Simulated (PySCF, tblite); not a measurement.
# C₃H₁₃Ge₂N: geometry, infrared bands and NMR shifts

Aim: predict the infrared bands and NMR shifts of C₃H₁₃Ge₂N (`C[C@H]([CH2][GeH3])[NH][GeH3]`).

Programs: tblite 0.8.0 and PySCF 2.14.0, with density-fitted response routines of our own. Each step states its level of theory. These are calculated values for one molecule in the gas phase, unless marked as measured. Atoms count from 0, in the outputs and in this text.

**1. The starting structure**

19 atoms, charge 0, multiplicity 1; geometry from: force field or distance geometry start.

Bonds of the start (Å): C0–C1 1.54, C1–C2 1.55, C2–Ge3 1.96, C1–N4 1.48, N4–Ge5 1.88, C0–H6 1.11, C0–H7 1.11, C0–H8 1.11, C1–H9 1.10, C2–H10 1.11, C2–H11 1.11, Ge3–H12 1.55, Ge3–H13 1.55, Ge3–H14 1.54, N4–H15 1.05, Ge5–H16 1.55, Ge5–H17 1.55, Ge5–H18 1.56.

**2. Optimising the geometry with GFN2-xTB**

Job settings and geometry (Å):

```
{"job": {"kind": "relax", "xc": "GFN2-xTB", "basis": "xTB"}, "charge": 0, "multiplicity": 1}
C     -0.599900    -1.744500    -0.613500
C      0.009100    -0.382500    -0.242200
C      1.458000    -0.597200     0.275100
Ge     2.347100     1.123700     0.552300
N     -0.775200     0.295700     0.813000
Ge    -2.277300     1.149100     0.064600
H     -0.000100    -2.230100    -1.405900
H     -0.650600    -2.409600     0.274700
H     -1.628400    -1.604600    -1.011700
H      0.065800     0.239200    -1.146400
H      2.035700    -1.164500    -0.479900
H      1.441200    -1.166500     1.227400
H      3.796400     0.860300     1.042900
H      1.592000     1.924600     1.639800
H      2.362200     1.925600    -0.764000
H     -1.112000    -0.388100     1.532300
H     -1.838200     2.017600    -1.141200
H     -3.319200     0.092200    -0.381800
H     -2.916300     2.068800     1.145000
```

The run is started by

```sh
$ OMP_NUM_THREADS=1 python probes_run.py task.json out
```

This one command runs all jobs of the session in turn.

Log:

```text
step      E/eV     max force
  0    -538.81581    1.413
  1    -538.92897    0.803
  2    -539.03730    0.644
  3    -539.06692    0.507
  4    -539.08923    0.334
  5    -539.09674    0.330
  6    -539.10980    0.286
  7    -539.11845    0.289
  8    -539.12994    0.289
  9    -539.13944    0.352
 10    -539.14885    0.284
 11    -539.15646    0.198
 12    -539.16162    0.140
 13    -539.16462    0.128
 14    -539.16670    0.109
 15    -539.16860    0.111
 16    -539.17062    0.099
 17    -539.17240    0.093
 18    -539.17379    0.075
 19    -539.17500    0.075
 20    -539.17623    0.078
 21    -539.17746    0.083
 22    -539.17862    0.078
 23    -539.17967    0.077
 24    -539.18070    0.072
 25    -539.18182    0.074
 26    -539.18306    0.096
 27    -539.18428    0.092
 28    -539.18523    0.062
 29    -539.18587    0.056
 30    -539.18637    0.055
 31    -539.18688    0.056
 32    -539.18743    0.056
 33    -539.18792    0.053
 34    -539.18827    0.038
 35    -539.18854    0.041
 36    -539.18878    0.039
 37    -539.18901    0.039
 38    -539.18925    0.037
 39    -539.18946    0.052
 40    -539.18970    0.054
 41    -539.18996    0.037
 42    -539.19022    0.039
 43    -539.19049    0.041
 44    -539.19076    0.057
 45    -539.19103    0.051
 46    -539.19127    0.031
 47    -539.19148    0.036
 48    -539.19172    0.040
 49    -539.19207    0.055
 50    -539.19254    0.054
 51    -539.19301    0.040
 52    -539.19341    0.042
 53    -539.19375    0.043
 54    -539.19418    0.047
 55    -539.19479    0.055
 56    -539.19550    0.053
 57    -539.19607    0.041
 58    -539.19643    0.038
 59    -539.19670    0.041
 60    -539.19695    0.043
 61    -539.19721    0.036
 62    -539.19745    0.034
 63    -539.19766    0.037
 64    -539.19787    0.039
 65    -539.19808    0.040
 66    -539.19827    0.036
 67    -539.19848    0.036
 68    -539.19875    0.044
 69    -539.19909    0.046
 70    -539.19941    0.045
 71    -539.19963    0.037
 72    -539.19980    0.031
 73    -539.20003    0.039
 74    -539.20043    0.056
 75    -539.20107    0.068
 76    -539.20190    0.069
 77    -539.20268    0.058
 78    -539.20331    0.061
 79    -539.20384    0.078
 80    -539.20471    0.081
 81    -539.20567    0.058
 82    -539.20621    0.045
 83    -539.20645    0.046
 84    -539.20672    0.039
 85    -539.20699    0.041
 86    -539.20743    0.037
 87    -539.20771    0.045
 88    -539.20799    0.054
 89    -539.20821    0.053
 90    -539.20848    0.045
 91    -539.20876    0.043
 92    -539.20904    0.038
 93    -539.20922    0.021
 94    -539.20931    0.018
 95    -539.20939    0.017
 96    -539.20948    0.025
 97    -539.20960    0.027
 98    -539.20971    0.022
 99    -539.20980    0.025
100    -539.20988    0.024
101    -539.20998    0.027
102    -539.21012    0.036
103    -539.21030    0.033
104    -539.21044    0.023
105    -539.21053    0.024
106    -539.21063    0.028
107    -539.21075    0.030
108    -539.21089    0.026
109    -539.21096    0.016
110    -539.21100    0.014
111    -539.21102    0.013
112    -539.21106    0.014
113    -539.21110    0.015
114    -539.21112    0.010
115    -539.21114    0.008
```

Step by step: (not every step is listed)

```tsv
step	energy from step 0 (eV)	largest force (eV/Å)
0	0.0000	1.4126
1	-0.1132	0.8029
2	-0.2215	0.6437
3	-0.2511	0.5074
4	-0.2734	0.3341
5	-0.2809	0.3297
6	-0.2940	0.2856
7	-0.3026	0.2888
8	-0.3141	0.2888
18	-0.3580	0.0755
28	-0.3694	0.0616
38	-0.3734	0.0368
48	-0.3759	0.0397
58	-0.3806	0.0377
68	-0.3829	0.0441
78	-0.3875	0.0612
88	-0.3922	0.0536
98	-0.3939	0.0218
108	-0.3951	0.0257
110	-0.3952	0.0145
111	-0.3952	0.0127
112	-0.3952	0.0136
113	-0.3953	0.0148
114	-0.3953	0.0102
115	-0.3953	0.0078
```

Distances of close pairs at the start and the end, largest changes first:

```tsv
bond	before (Å)	after (Å)	change (Å)
N4–Ge5	1.883	1.816	-0.067
Ge5–H18	1.556	1.491	-0.065
Ge5–H16	1.550	1.493	-0.057
Ge3–H13	1.547	1.492	-0.055
Ge3–H14	1.541	1.491	-0.050
Ge3–H12	1.553	1.503	-0.050
Ge5–H17	1.550	1.511	-0.039
N4–H15	1.048	1.014	-0.034
```

The final coordinates are the input of the step that follows.

**3. Vibrational analysis with GFN2-xTB**

Job settings and geometry (Å):

```
{"job": {"kind": "ir", "xc": "GFN2-xTB", "basis": "xTB"}, "charge": 0, "multiplicity": 1}
C     -0.632726    -1.858664    -0.534160
C      0.048022    -0.502384    -0.365388
C      1.472624    -0.645238     0.157007
Ge     2.138003     1.125036     0.722489
N     -0.678877     0.389532     0.526817
Ge    -2.189848     1.232483    -0.025131
H     -0.072161    -2.483081    -1.226048
H     -0.694001    -2.369879     0.426002
H     -1.642306    -1.725392    -0.922573
H      0.079910    -0.000033    -1.340540
H      2.115851    -1.081921    -0.607458
H      1.484134    -1.323017     1.013874
H      3.636172     1.096927     0.837531
H      1.624370     1.541206     2.059896
H      1.795174     2.184237    -0.269872
H     -0.745089    -0.029093     1.447644
H     -1.806017     2.005546    -1.243097
H     -3.349929     0.331110    -0.378394
H     -2.593109     2.121876     1.102207
```

Log:

```text
mode    cm-1     km/mol
  1      44.4      0.37
  2      77.0      1.61
  3     107.6      0.28
  4     139.4      2.87
  5     152.9      0.67
  6     176.6      0.32
  7     223.8      0.36
  8     277.5      8.69
  9     368.8      1.54
 10     426.0     17.87
 11     473.9     40.44
 12     508.3    133.40
 13     532.2     45.75
 14     549.5    102.84
 15     587.6    144.55
 16     671.5     58.78
 17     706.0     50.74
 18     771.8    233.71
 19     784.0    449.73
 20     802.5    148.30
 21     819.6    216.54
 22     851.6     83.99
 23     858.0     97.06
 24     876.9    115.64
 25     908.1     10.11
 26     975.9      1.19
 27    1017.8     29.57
 28    1079.1     17.95
 29    1138.1     61.85
 30    1148.4     40.88
 31    1216.2      9.26
 32    1259.9      5.06
 33    1317.0     14.07
 34    1365.5     45.98
 35    1401.8      6.67
 36    1458.2      0.35
 37    1491.2      2.39
 38    1492.7      1.55
 39    1899.5    345.58
 40    1970.1    246.05
 41    2033.7    290.10
 42    2060.2    441.22
 43    2088.2     94.13
 44    2097.1    782.07
 45    2898.5     47.57
 46    2944.1     48.60
 47    2971.7     33.10
 48    3000.9     48.43
 49    3011.6     37.01
 50    3031.6     33.51
 51    3363.2      6.95
```

The strongest bands and the atoms that carry them (share of the mass-weighted mode):

```tsv
cm⁻¹	km/mol	atoms
772	233.7	H16 37 %, H18 29 %, H17 11 %
784	449.7	H14 29 %, H13 28 %, H12 26 %
820	216.5	H18 45 %, H16 27 %, H17 24 %
1900	345.6	H17 93 %
1970	246.1	H12 72 %, H13 14 %, H14 14 %
2034	290.1	H16 54 %, H18 38 %
2060	441.2	H13 43 %, H14 27 %, H12 26 %
2097	782.1	H14 37 %, H13 29 %, H18 18 %, H16 15 %
```

**4. Nuclear shieldings: PBE0/pcSseg-1**

Settings changed since step 3:

```diff
@@ -1,2 +1,2 @@
-{"job": {"kind": "ir", "xc": "GFN2-xTB", "basis": "xTB"}, "charge": 0, "multiplicity": 1}
+{"job": {"kind": "nmr", "xc": "PBE0", "basis": "pcSseg-1"}, "charge": 0, "multiplicity": 1}
 C     -0.632726    -1.858664    -0.534160
```

With the program's defaults for keys left out, this is: GIAO PBE0/pcSseg-1 NMR shielding, non-relativistic, gas phase.

Log:

```text
coarse grid: 67632 points
cycle   1  E = -4329.5673170900  dE = -9.410e-01  |g| = 1.239e+00  |ddm| = 3.930e+00
cycle   2  E = -4329.4993256311  dE =  6.799e-02  |g| = 1.287e+00  |ddm| = 1.286e+00
cycle   3  E = -4329.6748996782  dE = -1.756e-01  |g| = 1.896e-01  |ddm| = 9.037e-01
cycle   4  E = -4329.6815480689  dE = -6.648e-03  |g| = 7.955e-02  |ddm| = 2.192e-01
cycle   5  E = -4329.6827472737  dE = -1.199e-03  |g| = 9.632e-03  |ddm| = 7.156e-02
cycle   6  E = -4329.6827661938  dE = -1.892e-05  |g| = 3.367e-03  |ddm| = 1.222e-02
cycle   7  E = -4329.6827687463  dE = -2.552e-06  |g| = 7.487e-04  |ddm| = 3.352e-03
final grid: 140528 points
cycle   8  E = -4329.6827296758  dE = -1.059e-07  |g| = 8.626e-04  |ddm| = 3.070e-03
cycle   9  E = -4329.6827295796  dE =  9.620e-08  |g| = 1.122e-03  |ddm| = 1.674e-03
cycle  10  E = -4329.6827298370  dE = -2.574e-07  |g| = 8.463e-05  |ddm| = 8.933e-04
cycle  11  E = -4329.6827298387  dE = -1.713e-09  |g| = 2.644e-05  |ddm| = 1.169e-04
cycle  12  E = -4329.6827298388  dE = -1.055e-10  |g| = 4.882e-06  |ddm| = 2.087e-05
converged SCF energy = -4329.6827298388

GIAO shielding tensors (ppm)
atom      isotropic    diamagn.    paramagn.     s11        s22        s33       span
  0 C      157.403     247.726     -90.323    139.497    147.489    185.222     45.725
  1 C      132.918     244.956    -112.038    116.596    132.213    149.946     33.350
  2 C      159.813     251.174     -91.362    130.171    155.509    193.758     63.587
  3 Ge    1577.607    2754.414   -1176.807   1506.802   1549.475   1676.545    169.742
  4 N      216.012     326.570    -110.558    189.864    198.559    259.613     69.750
  5 Ge    1479.969    2756.442   -1276.473   1358.195   1417.026   1664.687    306.492
  6 H       30.337      30.200       0.137     25.791     27.797     37.421     11.631
  7 H       31.089      31.216      -0.127     28.337     28.948     35.983      7.646
  8 H       29.934      30.963      -1.029     24.501     29.625     35.676     11.175
  9 H       29.100      33.881      -4.781     26.679     28.450     32.171      5.492
 10 H       30.253      31.339      -1.087     24.199     29.107     37.453     13.254
 11 H       30.654      32.299      -1.645     26.254     30.293     35.414      9.160
 12 H       28.326      28.731      -0.405     21.558     22.293     41.127     19.569
 13 H       28.078      29.777      -1.699     20.825     24.544     38.863     18.038
 14 H       28.374      29.745      -1.372     21.240     24.828     39.053     17.814
 15 H       32.528      36.392      -3.864     24.898     32.794     39.892     14.993
 16 H       27.651      29.958      -2.307     20.549     24.050     38.353     17.805
 17 H       27.027      29.141      -2.114     19.524     22.808     38.748     19.224
 18 H       27.548      29.211      -1.663     20.437     23.013     39.193     18.756
```

It took 1.8 min on 1 thread of Arm Neoverse N1, shared host; peak memory 0.95 GiB.

Shifts follow as δ = σ(reference) − σ, with reference shieldings (ppm) from runs at the same level and on the same kind of geometry: ¹H TMS 31.72, ¹³C TMS 186.9, ¹⁵N NH3 267.7, ⁷³Ge GeMe4 1331. The references are single molecules in the gas phase, so shifts against H2O, NH3, PH3, H3PO4 or CFCl3 are not on the usual liquid scales and can be off by tens of ppm. Atoms listed in one row are averaged.

```tsv
atoms	environment	σ (ppm)	δ (ppm)
C1	sp3 CH bonded to N	132.9	54.0
C0	methyl carbon	157.4	29.5
C2	sp3 CH2 bonded to Ge	159.8	27.1
H16, H17, H18	hydrogen on a germanium bonded to N	27.41	4.31
H12, H13, H14	hydrogen on a germanium bonded to C	28.26	3.46
H9	hydrogen on an sp3 CH bonded to N	29.10	2.62
H10	hydrogen on an sp3 CH2 bonded to Ge	30.25	1.46
H6, H7, H8	hydrogen on a methyl carbon	30.45	1.26
H11	hydrogen on an sp3 CH2 bonded to Ge	30.65	1.06
H15	hydrogen on a nitrogen bonded to C, Ge	32.53	-0.81
Ge5	germanium bonded to N, 3 H	1480	-149
Ge3	germanium bonded to C, 3 H	1578	-247
N4	nitrogen bonded to C, Ge, H	216.0	51.7
```

Charges from the same density, by scheme (e):

```tsv
atoms	Mulliken	IAO	Hirshfeld	ESP fit
C0	-0.17	-0.43	-0.13	-0.62
C1	-0.14	0.02	0.02	0.49
C2	-0.43	-0.50	-0.15	-0.47
Ge3	0.28	0.48	0.28	0.31
N4	-0.72	-0.63	-0.23	-0.64
Ge5	0.44	0.61	0.35	0.35
```

Mayer bond orders: C0–C1 1.03, C1–C2 0.99, C2–Ge3 0.92, C1–N4 0.93, N4–Ge5 0.88.

Orbitals, density, ELF and potential are computed afterwards from the orbital file.

Frontier orbitals at PBE0/pcSseg-1, with the share of their density that lies nearest to each atom:

```tsv
orbital	energy (eV)	lies on
HOMO	-6.86	N4 59 %; H17 9 %; H15 7 %
LUMO	0.66	4 H atoms about 11 % each; Ge5 11 %; N4 7 %
```

ELF in a plane through or near 8 of the atoms.

Ten even steps from ' ' (0.00) to '@' (1.00):
```
                                                        
                                                        
                                                        
                          --####--                      
                          ++@@%%++..                    
                  ....    --%%%%**++##**::              
                --**++--  ..++==::@@@@@@**              
                --####++++==@@**++@@@@@@..              
        ....    ::++==..@@**--##--..::    ....          
      ==@@@@++--==%%%%**##++****--..  --@@@@@@++        
    ..%%@@@@@@++..::##++..==%%##**==--%%@@@@@@@@..      
    ::@@@@@@@@::##**..::  **%%####..::--@@@@@@@@::      
    ..%%@@@@@@::==**..::  **%%##::++==--++@@@@**        
      ::++**--::::::--..  ..--..::..--..::::..          
                ..::..          ::++****--..            
                                ::++%%##==              
                                ..--++++::              
                                                        
                                                        
                                                        
```
The map spans 12.8 Å across and 10.6 Å up, centred on the molecule. Atoms in the plane (x, y in Å): C0 (0.9, 1.9), C1 (0.1, 0.6), C2 (-1.4, 0.8), Ge3 (-2.3, -1.0), Ge5 (2.1, -1.4), H8 (1.9, 1.7), H12 (-3.8, -0.8), H17 (3.3, -0.6).

On the surface of density 0.002 e/bohr³ the electrostatic potential runs from -0.63 V near N4 to 1.29 V near H15.

**5. What came out**

```
                                                              quantity                                          value
                             strongest single infrared mode (GFN2-xTB)                          2097 cm⁻¹, 782 km/mol
                                          zero-point energy (GFN2-xTB)                                  89.2 kcal/mol
                                ¹³C shifts against TMS (PBE0/pcSseg-1)                           54.0, 29.5, 27.1 ppm
¹H shifts against TMS (PBE0/pcSseg-1, means over atoms taken as alike)  4.31, 3.46, 2.62, 1.46, 1.26, 1.06, -0.81 ppm
                             ⁷³Ge shifts against GeMe4 (PBE0/pcSseg-1)                                 -149, -247 ppm
                                ¹⁵N shifts against NH3 (PBE0/pcSseg-1)                                       51.7 ppm
                                 surface potential, least and greatest                             -0.63 V and 1.29 V
```

**Reading.** The optimisation took 115 steps and gained 0.395 eV; among the close pairs (by a distance rule), N4–Ge5 changed most, from 1.883 to 1.816 Å. All 51 modes are real, so the xTB geometry is a minimum. The strongest single mode, at 2097 cm⁻¹, is carried by H14, H13, H18, H16. GFN2-xTB is a fitted tight-binding method: band positions and strengths are rough. Its intensities can rank the bands wrongly. At PBE0/pcSseg-1: Shielding is most anisotropic at Ge5 (span 306 ppm, paramagnetic term -1276 ppm). Spin-orbit coupling is left out, which matters for shieldings and couplings at and beside the heavy atoms.
